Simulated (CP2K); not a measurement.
# GaBr (SMILES [Ga][Br]): wB97/TZVP-MOLOPT-PBE0-GTH (core potential, admm exchange BECKE88X, admm type typed, ngrids 4)

What is the vertical ionisation energy of GaBr at wB97/TZVP-MOLOPT-PBE0-GTH (core potential, admm exchange BECKE88X, admm type typed, ngrids 4)? 

The results are computed with CP2K 2026.2.

5 further runs of the same task are left out: 3 that didn't finish, 2 set aside as unsound or not needed.

## (1) The system as given

The species is GaBr (2 atoms), meant as a singlet with charge 0. SMILES: `[Ga][Br]`. Geometry: a GFN2-xTB relaxation, a rough one for these elements and not checked as a minimum.

Bond lengths: Ga1–Br2 2.402 Å.

## (2) A single-point energy at wB97/TZVP-MOLOPT-PBE0-GTH (core potential, admm exchange BECKE88X, admm type typed, ngrids 4)

File job.inp:

```
&GLOBAL
    PROJECT_NAME job
    RUN_TYPE ENERGY
    PRINT_LEVEL MEDIUM
&END GLOBAL

&FORCE_EVAL
    METHOD QUICKSTEP
    &DFT
        BASIS_SET_FILE_NAME BASIS_MOLOPT_UZH
        BASIS_SET_FILE_NAME BASIS_ADMM_UZH
        POTENTIAL_FILE_NAME POTENTIAL_UZH
        &QS
            METHOD GPW
            EPS_DEFAULT 1.0E-10
        &END QS
        &MGRID
            CUTOFF 320
            REL_CUTOFF 50
            NGRIDS 4
        &END MGRID
        &POISSON
            PERIODIC NONE
            POISSON_SOLVER WAVELET
        &END POISSON
        &SCF
            SCF_GUESS ATOMIC
            EPS_SCF 1.0E-07
            MAX_SCF 100
            ADDED_MOS 3
            &DIAGONALIZATION
                ALGORITHM STANDARD
            &END DIAGONALIZATION
            &MIXING
                METHOD DIRECT_P_MIXING
                ALPHA 0.4
            &END MIXING
        &END SCF
        &XC
            &XC_FUNCTIONAL
                &HYB_GGA_XC_WB97
                &END HYB_GGA_XC_WB97
            &END XC_FUNCTIONAL
            &HF
                FRACTION 1
                &SCREENING
                    EPS_SCHWARZ 1.0E-09
                &END SCREENING
                &INTERACTION_POTENTIAL
                    POTENTIAL_TYPE LONGRANGE
                    OMEGA 0.4
                &END INTERACTION_POTENTIAL
                &MEMORY
                    MAX_MEMORY 1050
                &END MEMORY
            &END HF
        &END XC
        &AUXILIARY_DENSITY_MATRIX_METHOD
            METHOD BASIS_PROJECTION
            ADMM_PURIFICATION_METHOD NONE
            EXCH_CORRECTION_FUNC BECKE88X
        &END AUXILIARY_DENSITY_MATRIX_METHOD
        &PRINT
            &MOMENTS
                PERIODIC F
                REFERENCE COM
                MAX_MOMENT 1
            &END MOMENTS
            &MO ON
                ENERGIES T
                OCCUPATION_NUMBERS T
                NDIGITS 6
                &EACH
                    QS_SCF 0
                &END EACH
                ADD_LAST NUMERIC
            &END MO
            &HIRSHFELD OFF
            &END HIRSHFELD
        &END PRINT
    &END DFT
    &SUBSYS
        &CELL
            ABC 9.4 9.4 9.4
            PERIODIC NONE
        &END CELL
        &COORD
            Ga     0.000000     0.000000     0.000000
            Br     0.000000     0.000000     2.401950
        &END COORD
        &TOPOLOGY
            &CENTER_COORDINATES
            &END CENTER_COORDINATES
        &END TOPOLOGY
        &KIND Ga
            BASIS_SET ORB TZVP-MOLOPT-PBE0-GTH-q13
            BASIS_SET AUX_FIT admm-tzp-q13
            POTENTIAL GTH-PBE0-q13
        &END KIND
        &KIND Br
            BASIS_SET ORB TZVP-MOLOPT-PBE0-GTH-q7
            BASIS_SET AUX_FIT admm-tzp-q7
            POTENTIAL GTH-PBE0-q7
        &END KIND
    &END SUBSYS
&END FORCE_EVAL
```

Command:

```console
$ OMP_NUM_THREADS=1 cp2k.psmp -i job.inp -o job.out
```

What it wrote:

```text
CP2K| version string:                                       CP2K version 2026.2
[...]
 GLOBAL| Method name                                                        CP2K
[...]
 GLOBAL| Run type                                                         ENERGY
[...]
 DFT| Spin restricted Kohn-Sham (RKS) calculation                            RKS
 DFT| Multiplicity                                                             1
[...]
 DFT| Charge                                                                   0
[...]
 FUNCTIONAL| HYB_GGA_XC_WB97:
[...]
 QS| Method:                                                                 GPW
[...]
 QS| Density cutoff [a.u.]:                                                160.0
[...]
 QS| Relative density cutoff [a.u.]:                                        25.0
[...]
                             - Atoms:                                          2
[...]
                             - Spherical basis functions:                     51
[...]
 Number of electrons:                                                         20
[...]
 *** WARNING in pw/ps_wavelet_methods.F:234 :: Density non-zero on the ***
 *** edges of the unit cell: wrong results in WAVELET solver           ***
     1 P_Mix/Diag. 0.40E+00    2.3     0.44453581       -88.4989210943 -8.85E+01
[...]
    17 DIIS/Diag.  0.11E-06    1.3     0.00000007       -89.3176601794 -1.14E-13
  *** SCF run converged in    17 steps ***
[...]
  Overlap energy of the core charge distribution:               0.00000000103846
  Self energy of the core charge distribution:               -125.83230613662730
  Core Hamiltonian energy:                                     34.84216210699142
  Hartree energy:                                              14.54618529187421
  Exchange-correlation energy:                                 -9.06995200912979
  Hartree-Fock Exchange energy:                                -3.80374943357344
  Total energy:                                               -89.31766017942645
[...]
                     Mulliken Population Analysis
 #  Atom  Element  Kind  Atomic population                           Net charge
       1     Ga       1         12.617529                              0.382471
       2     Br       2          7.382471                             -0.382471
 # Total charge                             20.000000                  0.000000
[...]
  Dipole moment [Debye]
    X= -0.2494022E-05 Y= -0.2813139E-05 Z= -0.3052858E+01  Total=      3.0528580
 ENERGY| Total FORCE_EVAL ( QS ) energy [hartree]            -89.317660179426454
[...]
```

It took 25 s on 1 thread of Arm Neoverse V2, shared host; peak memory 0.67 GiB.

## (3) The doublet cation, same level

File molecule.inp:

```
&GLOBAL
    PROJECT_NAME molecule
    RUN_TYPE ENERGY
    PRINT_LEVEL MEDIUM
&END GLOBAL

&FORCE_EVAL
    METHOD QS
    &DFT
        BASIS_SET_FILE_NAME BASIS_MOLOPT_UZH
        BASIS_SET_FILE_NAME BASIS_ADMM_UZH
        POTENTIAL_FILE_NAME POTENTIAL_UZH
        CHARGE 1
        MULTIPLICITY 2
        UKS T
        &QS
            METHOD GPW
            EPS_DEFAULT 1.0E-10
        &END QS
        &MGRID
            CUTOFF 320
            REL_CUTOFF 50
            NGRIDS 4
        &END MGRID
        &POISSON
            PERIODIC NONE
            POISSON_SOLVER WAVELET
        &END POISSON
        &SCF
            SCF_GUESS ATOMIC
            EPS_SCF 1.0E-07
            MAX_SCF 50
            &OT
                MINIMIZER DIIS
                PRECONDITIONER FULL_ALL
            &END OT
            &OUTER_SCF
                EPS_SCF 1.0E-07
                MAX_SCF 5
            &END OUTER_SCF
        &END SCF
        &XC
            &XC_FUNCTIONAL
                &HYB_GGA_XC_WB97
                &END HYB_GGA_XC_WB97
            &END XC_FUNCTIONAL
            &HF
                FRACTION 1
                &SCREENING
                    EPS_SCHWARZ 1.0E-09
                &END SCREENING
                &INTERACTION_POTENTIAL
                    POTENTIAL_TYPE LONGRANGE
                    OMEGA 0.4
                &END INTERACTION_POTENTIAL
                &MEMORY
                    MAX_MEMORY 1050
                &END MEMORY
            &END HF
        &END XC
        &AUXILIARY_DENSITY_MATRIX_METHOD
            METHOD BASIS_PROJECTION
            ADMM_PURIFICATION_METHOD NONE
            EXCH_CORRECTION_FUNC BECKE88X
        &END AUXILIARY_DENSITY_MATRIX_METHOD
        &PRINT
            &MOMENTS
                PERIODIC F
                REFERENCE COM
                MAX_MOMENT 1
            &END MOMENTS
            &MO_CUBES
                NLUMO 3
                NHOMO -1
                WRITE_CUBE F
            &END MO_CUBES
            &HIRSHFELD OFF
            &END HIRSHFELD
        &END PRINT
    &END DFT
    &SUBSYS
        &CELL
            ABC 9.4 9.4 9.4
            PERIODIC NONE
        &END CELL
        &COORD
            Ga     0.000000     0.000000     0.000000
            Br     0.000000     0.000000     2.401950
        &END COORD
        &TOPOLOGY
            &CENTER_COORDINATES
            &END CENTER_COORDINATES
        &END TOPOLOGY
        &KIND Ga
            BASIS_SET ORB TZVP-MOLOPT-PBE0-GTH-q13
            BASIS_SET AUX_FIT admm-tzp-q13
            POTENTIAL GTH-PBE0-q13
        &END KIND
        &KIND Br
            BASIS_SET ORB TZVP-MOLOPT-PBE0-GTH-q7
            BASIS_SET AUX_FIT admm-tzp-q7
            POTENTIAL GTH-PBE0-q7
        &END KIND
    &END SUBSYS
&END FORCE_EVAL
```

Command:

```console
$ OMP_NUM_THREADS=1 cp2k.psmp molecule.inp > molecule.out
```

What it wrote:

```text
CP2K| version string:                                       CP2K version 2026.2
[...]
 GLOBAL| Method name                                                        CP2K
[...]
 GLOBAL| Run type                                                         ENERGY
[...]
 DFT| Spin unrestricted (spin-polarized) Kohn-Sham calculation               UKS
 DFT| Multiplicity                                                             2
[...]
 DFT| Charge                                                                   1
[...]
 FUNCTIONAL| HYB_GGA_XC_WB97:
[...]
 QS| Method:                                                                 GPW
[...]
 QS| Density cutoff [a.u.]:                                                160.0
[...]
 QS| Relative density cutoff [a.u.]:                                        25.0
[...]
                             - Atoms:                                          2
[...]
                             - Spherical basis functions:                     51
[...]
 Number of electrons:                                                         10
[...]
 *** WARNING in pw/ps_wavelet_methods.F:234 :: Density non-zero on the ***
 *** edges of the unit cell: wrong results in WAVELET solver           ***
     1 OT DIIS     0.15E+00    3.6     0.09491560       -87.2952531003 -8.73E+01
[...]
    48 OT DIIS     0.15E+00    2.6     0.00000007       -88.9559707383 -1.10E-10
  *** SCF run converged in    48 steps ***
[...]
  Overlap energy of the core charge distribution:               0.00000000103846
  Self energy of the core charge distribution:               -125.83230613662730
  Core Hamiltonian energy:                                     34.62658283075588
  Hartree energy:                                              14.84966035770584
  Exchange-correlation energy:                                 -8.95240481198694
  Hartree-Fock Exchange energy:                                -3.64750297915077
  Total energy:                                               -88.95597073826482
[...]
                     Mulliken Population Analysis
 #  Atom  Element  Kind  Atomic population (alpha,beta) Net charge  Spin moment
       1     Ga       1         6.257973     5.855021     0.887006     0.402952
       2     Br       2         3.742027     3.144979     0.112994     0.597048
 # Total charge and spin       10.000000     9.000000     1.000000     1.000000
[...]
  Dipole moment [Debye]
    X= -0.8289796E-05 Y= -0.4711367E-05 Z= -0.4714893E+01  Total=      4.7148930
[...]
 HOMO - LUMO gap [eV] :    7.155894
 ENERGY| Total FORCE_EVAL ( QS ) energy [hartree]            -88.955970738264824
[...]
```

Run time: 6.5 min. Hardware: 1 thread of Arm Neoverse V2, shared host; peak memory 0.88 GiB.

## (4) Outcome

Level: wB97/TZVP-MOLOPT-PBE0-GTH (core potential, admm exchange BECKE88X, admm type typed, ngrids 4).

| quantity | value |
| --- | --- |
| singlet GaBr: total energy | -89.31766 Eh |
| singlet GaBr: dipole moment | 3.05 D |
| singlet GaBr: HOMO energy | -9.70 eV |
| singlet GaBr: LUMO energy | 0.11 eV |
| singlet GaBr: HOMO–LUMO gap | 9.80 eV |
| doublet cation: total energy | -88.95597 Eh |
| doublet cation: HOMO energy (highest over α and β) | -17.22 eV |
| doublet cation: LUMO energy (lowest over α and β) | -10.06 eV |
| doublet cation: ⟨S²⟩ | 0.765 |
| vertical ionisation energy (to the doublet cation) | 9.842 eV |

In words: The vertical ionisation energy comes to 9.84 eV (950 kJ/mol). −ε(HOMO) before ionisation, 9.70 eV, is 0.15 eV below this ionisation energy.
